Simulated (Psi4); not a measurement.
# BrCl (bromine chloride): PBE0/def2-TZVPD (sweep point 6)

What is the vertical ionisation energy of BrCl (bromine chloride) at PBE0/def2-TZVPD (sweep point 6)? 

The calculation is run with Psi4 1.11.

4 further runs of the same task are left out: 4 set aside as unsound or not needed.

### Step 1. Starting point

BrCl: 2 atoms, total charge 0, spin state singlet. SMILES: `ClBr`. The bond length is the measured one.

Bond lengths: Cl1–Br2 2.136 Å.

### Step 2. A single-point energy at PBE0/def2-TZVPD (sweep point 6)

input.in reads:

```
memory 1.6 GB

molecule {
  0 1
  Cl     0.00000000     0.00000000     0.00000000
  Br     0.00000000     0.00000000     4.03657783
  units au
  symmetry c1
}

set globals {
  basis def2-TZVPD
  puream true
  scf_type pk
  dft_radial_points 99
  dft_spherical_points 590
}

e_tot = energy("pbe0")
print_variables()
```

The run is started by

```bash
psi4 -n 1 input.in input.out
```

input.out:

```text
[...]
  Running in c1 symmetry.
[...]
  Nuclear repulsion =  147.402087872042841
[...]
  Multiplicity = 1
[...]
  Nalpha       = 26
  Nbeta        = 26
[...]
    Number of basis functions: 103
[...]
   @RKS iter   1: -3033.61263196885693   -1.27700e+00   1.43307e-02 ADIIS/DIIS
[...]
   @RKS iter   8: -3033.89979104616123   -1.25597e-08   2.61939e-07 DIIS
[...]
    Orbital Energies [Eh]
    ---------------------
    Doubly Occupied:
       1A   -483.313984     2A   -101.751241     3A    -62.712453
       4A    -56.487668     5A    -56.482017     6A    -56.482017
       7A     -9.574595     8A     -8.830460     9A     -7.311381
      10A     -7.299073    11A     -7.299073    12A     -6.645714
      13A     -6.627804    14A     -6.627804    15A     -2.730392
      16A     -2.725318    17A     -2.725318    18A     -2.710802
      19A     -2.710802    20A     -0.921119    21A     -0.769668
      22A     -0.465947    23A     -0.404990    24A     -0.404990
      25A     -0.308640    26A     -0.308640
[...]
  @RKS Final Energy: -3033.89979104616123
   => Energetics <=
    Nuclear Repulsion Energy =            147.4020878720428414
    One-Electron Energy =               -4510.4470595630509706
    Two-Electron Energy =                1418.9821137778078537
    DFT Exchange-Correlation Energy =     -89.8369331329607235
    Empirical Dispersion Energy =           0.0000000000000000
    VV10 Nonlocal Energy =                  0.0000000000000000
    Total Energy =                      -3033.8997910461607717
[...]
 Multipole Moments:
 ------------------------------------------------------------------------------------
     Multipole            Electronic (a.u.)      Nuclear  (a.u.)        Total (a.u.)
 ------------------------------------------------------------------------------------
 L = 1.  Multiply by 2.5417464519 to convert [e a0] to [Debye]
 Dipole X            :          0.0000000            0.0000000            0.0000000
 Dipole Y            :          0.0000000            0.0000000            0.0000000
 Dipole Z            :          4.3504883           -4.1717849            0.1787034
 Magnitude           :                                                    0.1787034
[...]
```

Run time: 4.8 s. Hardware: 1 thread of Intel Xeon 6975P-C (Granite Rapids), shared host; peak memory 0.73 GiB.

### Step 3. The doublet cation at the same level

brcl.inp reads:

```
memory 1600 MB

molecule system {
  1 2
  Cl     0.00000000     0.00000000     0.00000000
  Br     0.00000000     0.00000000     4.03657783
  units au
  symmetry c1
}

set basis def2-TZVPD
set reference uks
set puream true
set scf_type pk
set dft_radial_points 99
set dft_spherical_points 590
set maxiter 150

e_tot, wfn = energy('pbe0', return_wfn=True)
```

The run is started by

```bash
psi4 -n 1 brcl.inp brcl.out
```

brcl.out:

```text
[...]
  Running in c1 symmetry.
[...]
  Nuclear repulsion =  147.402087872042841
[...]
  Multiplicity = 2
[...]
  Nalpha       = 26
  Nbeta        = 25
[...]
    Number of basis functions: 103
[...]
   @UKS iter   1: -3033.23835698248422   -9.02724e-01   1.37957e-02 DIIS/ADIIS
[...]
   @UKS iter  10: -3033.49664238246851   -1.42454e-08   4.57519e-07 DIIS
[...]
   @S^2 Observed:                7.543155463E-01
[...]
    Orbital Energies [Eh]
    ---------------------
    Alpha Occupied:
       1A   -483.642842     2A   -102.068487     3A    -63.038576
       4A    -56.812926     5A    -56.812407     6A    -56.806776
       7A     -9.886958     8A     -9.155814     9A     -7.622085
      10A     -7.619563    11A     -7.608397    12A     -6.966822
      13A     -6.963263    14A     -6.947619    15A     -3.055089
      16A     -3.054531    17A     -3.043067    18A     -3.038994
      19A     -3.036251    20A     -1.223049    21A     -1.078562
      22A     -0.755024    23A     -0.713593    24A     -0.685069
      25A     -0.625107    26A     -0.592442
    Alpha Virtual:
[...]
  @UKS Final Energy: -3033.49664238246851
   => Energetics <=
    Nuclear Repulsion Energy =            147.4020878720428414
    One-Electron Energy =               -4494.2032933819991740
    Two-Electron Energy =                1402.8757287335138244
    DFT Exchange-Correlation Energy =     -89.5711656060255308
    Empirical Dispersion Energy =           0.0000000000000000
    VV10 Nonlocal Energy =                  0.0000000000000000
    Total Energy =                      -3033.4966423824680533
[...]
 Multipole Moments:
 ------------------------------------------------------------------------------------
     Multipole            Electronic (a.u.)      Nuclear  (a.u.)        Total (a.u.)
 ------------------------------------------------------------------------------------
 L = 1.  Multiply by 2.5417464519 to convert [e a0] to [Debye]
 Dipole X            :         -0.0000000            0.0000000           -0.0000000
 Dipole Y            :         -0.0000000            0.0000000           -0.0000000
 Dipole Z            :          3.9305483           -4.1717849           -0.2412366
 Magnitude           :                                                    0.2412366
[...]
```

It took 6.6 s on 1 thread of Intel Xeon 6975P-C (Granite Rapids), shared host; peak memory 0.72 GiB.

### Step 4. Summary of results

Level: PBE0/def2-TZVPD (sweep point 6).

| quantity | value |
| --- | --- |
| singlet BrCl: total energy | -3033.89979 Eh |
| singlet BrCl: dipole moment | 0.45 D |
| singlet BrCl: HOMO energy | -8.40 eV |
| singlet BrCl: LUMO energy | -3.42 eV |
| singlet BrCl: HOMO–LUMO gap | 4.98 eV |
| doublet cation: total energy | -3033.49664 Eh |
| doublet cation: HOMO energy (highest over α and β) | -15.87 eV |
| doublet cation: LUMO energy (lowest over α and β) | -13.56 eV |
| doublet cation: ⟨S²⟩ | 0.754 |
| vertical ionisation energy (to the doublet cation) | 10.970 eV |

What this shows: The vertical ionisation energy comes to 10.97 eV (1058 kJ/mol). −ε(HOMO) before ionisation, 8.40 eV, is 2.57 eV below this ionisation energy.
